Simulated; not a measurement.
# NiO: magnetic states

The task, for NiO: compare magnetic states; the runs are phonons and single point.

Program: an electronic-structure code. Level of theory: DFT PBE+U, scalar-relativistic, plane waves, PAW. These are calculated values, not measurements.

### 1 The starting structure

The structure is cubic, space group Fm-3m (No. 225). Conventional cell: a = 4.177 Å, b = 4.177 Å, c = 4.177 Å, α = 90.00°, β = 90.00°, γ = 90.00°. Around Ni (site symmetry m-3m) lie 6 O at 2.09 Å. O (site symmetry m-3m) is surrounded by 6 Ni at 2.09 Å.

As a file:

```
Ni O
1.0
     2.08850    2.08850    4.17700
     4.17700    2.08850    2.08850
     2.08850    4.17700    2.08850
Ni O
2 2
Direct
  0.00000 0.00000 0.00000
  0.50000 0.50000 0.50000
  0.25000 0.25000 0.25000
  0.75000 0.75000 0.75000
```

### 2 Phonons: NiO, moments +−

File input.yaml:

```yaml
crystal:
  lattice:
    - [2.0885, 2.0885, 4.177]
    - [4.177, 2.0885, 2.0885]
    - [2.0885, 4.177, 2.0885]
  atoms:
    - { symbol: Ni, position: [0.0, 0.0, 0.0], spin: 2.0 }
    - { symbol: Ni, position: [0.5, 0.5, 0.5], spin: -2.0 }
    - { symbol: O, position: [0.25, 0.25, 0.25] }
    - { symbol: O, position: [0.75, 0.75, 0.75] }
magnetization:
  spin_polarized: true
scf:
  occupations: { method: fixed }
output:
  populations: true
hamiltonian:
  hubbard: { sites: [{ species: Ni, l: d, u_eff: 4.0 }] }
  xc: pbe
phonons:
  method: dfpt
  dielectric: true
  rigid_motions: translations
  eigenvectors: true
kpoints:
  mp_grid: { grid: [6, 6, 6] }
```

Started as:

```console
$ dft run input.yaml --threads 4 --pin off --max-ram 8192MiB --backend cpu --events-out ev --progress --plain --runs-dir out
```

Output:

```text
Warning: RAYON_NUM_THREADS=4 ignored (pool sized by the plan → 4); use --threads N
Ni: projections on atomic orbitals take those of the free atom [Ne] 3s2 3p6 3d8 4s2, of charge +0.00 (hamiltonian.pseudopotentials.projection_atoms); the dataset's partial waves leave at most 1.6e-6 of an orbital's norm unspanned inside its sphere
O: projections on atomic orbitals take those of the free atom [He] 2s2 2p4, of charge +0.00 (hamiltonian.pseudopotentials.projection_atoms); the dataset's partial waves leave at most 1.9e-8 of an orbital's norm unspanned inside its sphere
Engine: dft, aarch64-unknown-linux-gnu
Pseudopotentials: kind: paw
Pseudopotential: Ni, paw, valence charge 18, recommended cutoff 420 eV (normal), Ni.paw
Pseudopotential: O, paw, valence charge 6, recommended cutoff 420 eV (normal), O.paw
Functional definition: PBE
  parameter kappa = 0.804
  parameter beta = 0.06672455060314922
  exchange = pbe_x(kappa = kappa, mu = beta*pi^2/3)
  correlation = pbe_c(beta = beta)
Crystal: 4 atoms, lattice volume = 36.439 Å³
Basis set: ecut = 420 eV, 683 PW (Γ), exchange–correlation on 72×72×72 points (8 copies of the dense FFT grid, shifted against one another)
Bands: 32, of which v1, the nominal top of the filled ones, is band 24 counted from 1 (23 counted from 0)
Symmetry: 12 space group operations
Space group: R-3m (ITA 166), of the structure as read, at distance tolerance 3.3e-5 Å
Magnetic group: BNS 166.102 (UNI 1332), of the structure as read, at distance tolerance 3.3e-5 Å
k-points: 32 of 216
Non-local potential: Ni, projectors of the file, l = 0: 3, l = 1: 2, l = 2: 3, l = 3: 1
Non-local potential: O, projectors of the file, l = 0: 2, l = 1: 2, l = 2: 1
PAW form: soft (Blöchl's): semilocal exchange-correlation on the pseudo side does not see the compensation charge
PAW one-centre angular grid: Ni, 590 points (default); XC on 64 Gauss nodes
PAW one-centre angular grid: O, 110 points (default); XC on 64 Gauss nodes
Initial density: superposition of atomic densities (chi_scale 0.1, normalization cell, long waves kept (reshape's long-wave potential 0.00 eV rms))
Starting moments: Σ|m| = 4 μB on 2 of 4 sites
Starting magnetic order: antiferromagnet; a translation exchanges its spin sublattices: spin-degenerate at every k-point
Initial wavefunctions: pseudopotential atomic-orbital guess
Functional: x = pbe(κ = 0.804, μ = 0.2195149727645171), c = pbe(β = 0.06672455060314922)
SCF 1 converged in 10 iterations: F = -12810.234592 eV  dr2 = 5.51e-8
a single point of the input's cell can leave the moments in the input for a lower state (scf.lower_state_search): this run first made a single point of its cell. This run's own SCFs start from the density of the state that the single point found, with the moments in the input. The single point stayed on the moments in the input.
k-points: 68 of 216 (irreducible under 2 space group operations, time reversal used)
Initial density: read from a saved state, or passed on in memory by an earlier SCF of this step, an earlier step, the calling program or the single point that the run made first
Stability of the state it starts from, as read at its close in the collinear treatment: not read negative (Ritz values of 1 − χ₀K, real part plus size of imaginary part, from 0.55 to 1.0, by its mixing steps under the symmetry group of the SCF that read it); its run was given moments
Starting moments: Σ|m| = 4 μB on 2 of 4 sites; this step starts from the density that it was given
iter 1 solved again at ethr=1.27e-8 eV; its pass at ethr=3.10e-3 eV (dr2=6.08e-6 eV) is discarded
SCF iter   1: F=—  HF=-12810.234590 eV  |F-HF|=—  |Δ(HF+E_count)|=         —  Δρ=1.18e-5 (↑1.18e-5 ↓1.18e-5)  dr2=5.76e-8  dr2_m=2.46e-8  M=0.000 μB ∫|m|=3.479 μB  β_m=0.30  ethr=1.27e-8  ⟨swp⟩=3.4  Hψ=12693  notcnv=0  defer=407
preconditioner: auto → none  [insulator: Δε(μ)=2.739 eV  Ē_g=14.271 eV  n_scr=16 (ndim 8)  ℏωp=34.8 eV  f_vac=0.000  ε∞_Penn≈6.9]
SCF iter   2: F=—  HF=-12810.234592 eV  |F-HF|=—  |Δ(HF+E_count)|=   1.73e-6  Δρ=8.87e-6 (↑8.87e-6 ↓8.87e-6)  dr2=1.13e-8  dr2_m=1.74e-8  M=0.000 μB ∫|m|=3.479 μB  β_m=0.35  ethr=1.20e-10  ⟨swp⟩=2.0  Hψ=3497  notcnv=0  defer=404
SCF iter   3: F=—  HF=-12810.234592 eV  |F-HF|=—  |Δ(HF+E_count)|=   1.20e-8  Δρ=6.67e-6 (↑6.67e-6 ↓6.67e-6)  dr2=6.91e-9  dr2_m=9.78e-9  M=0.000 μB ∫|m|=3.479 μB  β_m=0.59  ethr=2.36e-11  ⟨swp⟩=2.0  Hψ=2928  notcnv=0  defer=404
SCF iter   4: F=—  HF=-12810.234592 eV  |F-HF|=—  |Δ(HF+E_count)|=   2.31e-8  Δρ=1.71e-6 (↑1.71e-6 ↓1.71e-6)  dr2=2.24e-10  dr2_m=7.42e-10  M=0.000 μB ∫|m|=3.479 μB  β_m=0.80  ethr=1.44e-11  ⟨swp⟩=2.0  Hψ=3576  notcnv=0  defer=404
SCF iter   5: F=-12810.234592 eV  HF=-12810.234592 eV  |F-HF|=1.64e-11  |Δ(HF+E_count)|=   1.63e-9  Δρ=3.53e-7 (↑3.53e-7 ↓3.53e-7)  dr2=3.62e-11  dr2_m=2.59e-11  M=0.000 μB ∫|m|=3.479 μB  ethr=1.00e-12  ⟨swp⟩=11.5  Hψ=13907  notcnv=0
SCF 2 converged in 5 iterations: F = -12810.234592 eV  dr2 = 3.62e-11
NSCF: frozen V_eff on 5 k-points
DFPT response loops at Γ: preconditioner auto → Resta (q_TF=auto, 2.857 Å⁻¹)  ε∞=4.7 (no band partly filled); β = 1.00, the filter's whole step (`scf.mixing.beta` (0.30) is not read by the response loops at its default; to damp them type it under 1.00, their step now; it binds the ground state too); Broyden in place of MSR1
── the response to a field inside a basis, on 8×8×8 k-points: an SCF that follows is theirs, and a resumed run solves both again ──
Bands: 25, of which v1, the nominal top of the filled ones, is band 24 counted from 1 (23 counted from 0)
k-points: 60 of 512
Initial density: handed on by an earlier stage of this run
Initial wavefunctions: pseudopotential atomic-orbital guess (no wavefunctions were taken with the density)
Eigensolver: Dense (120 Hₖ)
SCF iter   1: F=—  HF=-12810.226023 eV  |F-HF|=—  |Δ(HF+E_count)|=         —  Δρ=3.68e-4 (↑3.68e-4 ↓3.68e-4)  dr2=4.51e-5  dr2_m=3.07e-6  M=0.000 μB ∫|m|=3.479 μB  β_m=0.30  ethr=1.00e-1
preconditioner: auto → none  [insulator: Δε(μ)=2.742 eV  Ē_g=8.093 eV  n_scr=16 (ndim 8)  ℏωp=34.8 eV  f_vac=0.000  ε∞_Penn≈19.5]
SCF iter   2: F=—  HF=-12810.226004 eV  |F-HF|=—  |Δ(HF+E_count)|=   1.94e-5  Δρ=3.46e-4 (↑3.46e-4 ↓3.46e-4)  dr2=7.26e-5  dr2_m=1.31e-6  M=0.000 μB ∫|m|=3.478 μB  β_m=0.57  ethr=9.40e-8
SCF iter   3: F=—  HF=-12810.226071 eV  |F-HF|=—  |Δ(HF+E_count)|=   6.68e-5  Δρ=5.52e-4 (↑5.52e-4 ↓5.52e-4)  dr2=2.92e-4  dr2_m=1.14e-5  M=0.000 μB ∫|m|=3.481 μB  β_m=0.41  ethr=9.40e-8
SCF iter   4: F=—  HF=-12810.226002 eV  |F-HF|=—  |Δ(HF+E_count)|=   6.88e-5  Δρ=3.31e-5 (↑3.31e-5 ↓3.31e-5)  dr2=3.87e-7  dr2_m=1.09e-7  M=0.000 μB ∫|m|=3.479 μB  β_m=0.44  ethr=9.40e-8
SCF iter   5: F=—  HF=-12810.226002 eV  |F-HF|=—  |Δ(HF+E_count)|=   2.08e-7  Δρ=1.82e-5 (↑1.82e-5 ↓1.82e-5)  dr2=1.03e-7  dr2_m=6.25e-8  M=0.000 μB ∫|m|=3.479 μB  β_m=0.65  ethr=8.07e-10
SCF iter   6: F=-12810.226002 eV  HF=-12810.226002 eV  |F-HF|=1.71e-9  |Δ(HF+E_count)|=   7.56e-8  Δρ=2.83e-6 (↑2.83e-6 ↓2.83e-6)  dr2=3.04e-9  dr2_m=1.33e-9  M=0.000 μB ∫|m|=3.479 μB  ethr=2.15e-10
SCF 1 converged in 6 iterations: F = -12810.226002 eV  dr2 = 3.04e-9
DFPT response loops at Γ: mixed as the last ones told, above
WARN: field response: ε∞ stands inside a basis, on 8×8×8 points; the force constants stand on the 6×6×6 k-mesh, whose period is 12.98 times the interband length at k = (0.0000, 0.0000, 0.0000) (spin ↑), direct gap 3.870 eV, under 14: take them and everything formed from them as unconverged, and compare with a denser kpoints.mp_grid
SCF converged after 5 iterations
Magnetization: 0.0000 μB (24.0000 up, 24.0000 down)
Absolute magnetization: 3.4767 μB (∫|ρ↑−ρ↓|, with the PAW one-centre terms)
Spin contamination: 1.8593 ħ² per cell (⟨S²⟩ above its minimum at these occupations)
Per-site moments (μB) at R_I (Å): [(1.597940310236144, 0.86150625), (-1.597940310236144, 0.86150625), (-1.597665672532017e-16, 0.86150625), (8.701474979087823e-17, 0.86150625)]
Free energy (F): -12810.234592 eV
Harris-Foulkes:  -12810.234592 eV  (|F-HF|=1.64e-11)
Internal energy: -12810.234592 eV  (E = F + TS)
E sigma→0 (E₀):  -12810.234592 eV
Fermi energy:    13.156169 eV
--- Per-component energies (eV) ---
  E_band       = -691.323741
  E_kinetic    = 902.227948
  E_local      = -7986.757140  (includes V_loc(G=0)·N_el)
  E_nonlocal   = 1382.748557
  E_hartree    = 3285.392891
  E_xc         = -312.349654
  E_vxc        = -400.671101  (∫ρ·V_xc dr)
  E_hubbard    = 1.347672  (on-site DFT+U / exact-exchange correction)
  E_vhub       = -30.656253  (the Hubbard potential's part of the band-sum identity)
  E_paw        = -3581.352162  (= ΣΔE_a)
  E_vpaw       = -1129.007468  (= ΣTr[D̂ρ^β])
  E_aug_tail   = 0.006352  (compensation charges beyond the density's cutoff)
  E_ewald      = -6501.499055
  E_smearing   = -0.000000  (= −TS)
  E_closure    = -0.000000  (closes the sum)
  Σ components = -12810.234592   (vs F -12810.234592, Δ=0.00e0)
--- Band table (eV; the first three rows and the last of 136) ---
  k-point 0 ↑: bands = ["-90.4049", "-88.3134", "-50.7891", "-50.7742", "-50.7742", "-48.7492", "-48.7344", "-48.7344", "-5.5381", "-4.0899", "6.0255", "7.7437", "7.7437", "9.7081", "9.7081", "9.8683", "10.6516", "10.6516", "11.7550", "11.9133", "11.9133", "11.9182", "12.2705", "12.2705", "16.1400", "16.7036", "16.7036", "20.0920", "24.7263", "28.5196", "28.5196", "32.1598"]
  k-point 1 ↑: bands = ["-90.4044", "-88.3128", "-50.7884", "-50.7799", "-50.7757", "-48.7485", "-48.7409", "-48.7360", "-5.2509", "-4.0590", "6.4900", "7.7056", "7.8264", "9.1351", "9.5891", "9.8215", "9.9418", "10.7905", "10.9370", "11.5521", "11.5981", "11.9602", "12.5661", "12.6189", "16.2077", "16.6187", "17.8626", "21.6051", "24.3182", "26.7452", "29.0937", "29.1775"]
  k-point 2 ↑: bands = ["-90.4034", "-88.3117", "-50.7910", "-50.7869", "-50.7785", "-48.7535", "-48.7470", "-48.7393", "-4.6043", "-3.9912", "7.0954", "7.6249", "7.8982", "7.9800", "8.7942", "9.6357", "9.8067", "10.7170", "10.9480", "11.3877", "11.4149", "11.8614", "12.2597", "12.7274", "16.2860", "16.5012", "20.4119", "23.2779", "23.8813", "25.1926", "26.2419", "27.9234"]
  k-point 67 ↓: bands = ["-90.4047", "-88.3132", "-50.7891", "-50.7743", "-50.7743", "-48.7495", "-48.7345", "-48.7345", "-4.8872", "-4.8766", "7.8579", "7.9060", "7.9060", "8.1412", "9.7908", "9.7908", "10.0946", "10.0946", "10.9616", "11.5372", "11.5372", "11.5730", "13.1562", "13.1562", "16.4290", "16.4290", "18.8519", "18.9866", "26.6458", "26.7385", "30.7635", "30.7635"]
Occupation matrices written to <dir>
--- Phonons (Γ-DFPT): 3 representative perturbations + reference, on 68 of 216 k-points (Σ response iterations 27) ---
  k mesh reduced under 2 symmetry operations, with k and −k counted as one. Each operation leaves every solved perturbation unchanged. A smaller set is not considered because the run has a Hubbard term
  ASR residual: 2.838e-4 → 0.000e0 eV/Å²; symmetrization residual: 1.381e-6 eV/Å²
  ASR residual per site (eV/Å²): 1.47e-4 1.47e-4 2.84e-4 2.84e-4
  Γ frequencies (cm⁻¹): 0.00 0.00 0.00 204.47 204.47 320.35 340.78 340.78 379.34 393.85 393.85 527.83
  ε∞ (high-frequency dielectric tensor):
        6.718330     0.021251     0.021251
        0.021251     6.718330     0.021251
        0.021251     0.021251     6.718330
  ε⁰ (static dielectric tensor: ions relaxed, cell fixed):
       13.728854     0.355359     0.355359
        0.355359    13.728854     0.355359
        0.355359     0.355359    13.728854
  ε⁰ − ε∞ (ionic part):
        7.010523     0.334109     0.334109
        0.334109     7.010523     0.334109
        0.334109     0.334109     7.010523
  softest optical mode at Γ: 204.47 cm⁻¹; the repairs (sum rule, projections) moved no ω² at Γ by more than (2.28 cm⁻¹)²
  Born effective charges Z* (e; rows j = field, columns β = displacement):
    site 0:
         2.21974    0.02409    0.02409
         0.02409    2.21974    0.02409
         0.02409    0.02409    2.21974
    site 1:
         2.21974    0.02410    0.02410
         0.02410    2.21974    0.02410
         0.02410    0.02410    2.21974
    site 2:
        -2.21974   -0.02409   -0.02409
        -0.02409   -2.21974   -0.02409
        -0.02409   -0.02409   -2.21974
    site 3:
        -2.21974   -0.02409   -0.02409
        -0.02409   -2.21974   -0.02409
        -0.02409   -0.02409   -2.21974
  Z* charge neutrality: 5.902e-4 e pre-enforcement
  solved inside a basis spanned on kpoints, on 8×8×8 k-points, its susceptibility summed on 10×10×10: ε∞ is read to err by 1.8e-2, Z* by 1.9e-2 e (field_mesh: kpoints solves on kpoints); Z* is corrected for what the basis lacks
  optical modes at Γ without the LO–TO term, one row a degenerate level:
      ω (cm⁻¹)  modes    IR ((D/Å)²/amu)
        204.47      2             0.0000
        320.35      1             0.0000
        340.78      2             0.0000
        379.34      1            18.8775
        393.85      2            35.3868
        527.83      1             0.0000
  optical modes at Γ + LO–TO along q̂ = [1.0000, 0.0000, 0.0000]:
      ω (cm⁻¹)  modes    IR ((D/Å)²/amu)
        204.47      1             0.0000
        204.47      1             0.0000
        320.35      1             0.0000
        340.78      2             0.0000
        384.22      1            18.5025
        393.85      1            17.6934
        527.83      1             0.0000
        555.86      1            18.0684
  optical modes at Γ + LO–TO along q̂ = [0.0000, 1.0000, 0.0000]:
      ω (cm⁻¹)  modes    IR ((D/Å)²/amu)
        204.47      1             0.0000
        204.47      1             0.0000
        320.35      1             0.0000
        340.78      2             0.0000
        384.22      1            18.5025
        393.85      1            17.6934
        527.83      1             0.0000
        555.86      1            18.0684
  optical modes at Γ + LO–TO along q̂ = [0.0000, 0.0000, 1.0000]:
      ω (cm⁻¹)  modes    IR ((D/Å)²/amu)
        204.47      1             0.0000
        204.47      1             0.0000
        320.35      1             0.0000
        340.78      2             0.0000
        384.22      1            18.5025
        393.85      1            17.6934
        527.83      1             0.0000
        555.86      1            18.0684
--- Löwdin populations: 4 sites ---
  site symbol       q [e]    m [muB]
     0     Ni     16.8613     1.5835
     1     Ni     16.8613    -1.5835
     2      O      7.0245     0.0000
     3      O      7.0245     0.0000
  spilling = 0.004759 (of n_electrons = 48.000000)
```

Run time: 3.2 min. Hardware: 4 threads of Arm Neoverse N1, shared host; peak memory 1.2 GiB.

The optical modes at Γ, the three translations left out and without the macroscopic field of LO modes (i: imaginary):

```csv
cm⁻¹,meV,modes,IR intensity ((D/Å)²/amu)
204,25.4,2,0.00
320,39.7,1,0.00
341,42.3,2,0.00
379,47.0,1,18.88
394,48.8,2,35.39
528,65.4,1,0.00
```

Displacements in the lowest optical mode (204 cm⁻¹), eigenvector over the root of the mass, scaled so that the longest move is 1. It is one member of a degenerate level, so its direction within the level is arbitrary.

```csv
atom,x,y,z
Ni1,-0.04,0.73,-0.69
Ni2,0.04,-0.73,0.69
O3,0.00,0.00,0.00
O4,0.00,0.00,0.00
```

Displacements in the highest mode (528 cm⁻¹), eigenvector over the root of the mass, scaled so that the longest move is 1.

```csv
atom,x,y,z
Ni1,0.00,0.00,0.00
Ni2,0.00,0.00,0.00
O3,0.58,0.58,0.58
O4,-0.58,-0.58,-0.58
```

Born effective charges (e), diagonal parts, one row a distinct site:

```csv
atom,Z*xx,Z*yy,Z*zz,mean
Ni1,2.22,2.22,2.22,2.22
O3,-2.22,-2.22,-2.22,-2.22
```

Each polar mode adds Δε = (4.92064×10⁷/V)·S/ν² along x (S its oscillator strength in e²/amu, ν in cm⁻¹, V = 36.44 Å³):

```csv
ν (cm⁻¹),S_xx,Δε
379.3,0.2727,2.56
393.9,0.5113,4.45
```

The sum is 7.01; with ε∞,xx = 6.72 that makes 13.73, and the run's static tensor has 13.73.

The Lyddane–Sachs–Teller product Π(ν_LO/ν_TO)² = 2.04 matches ε0/ε∞ = 2.04.

(Part 1 of 2 ends here.)
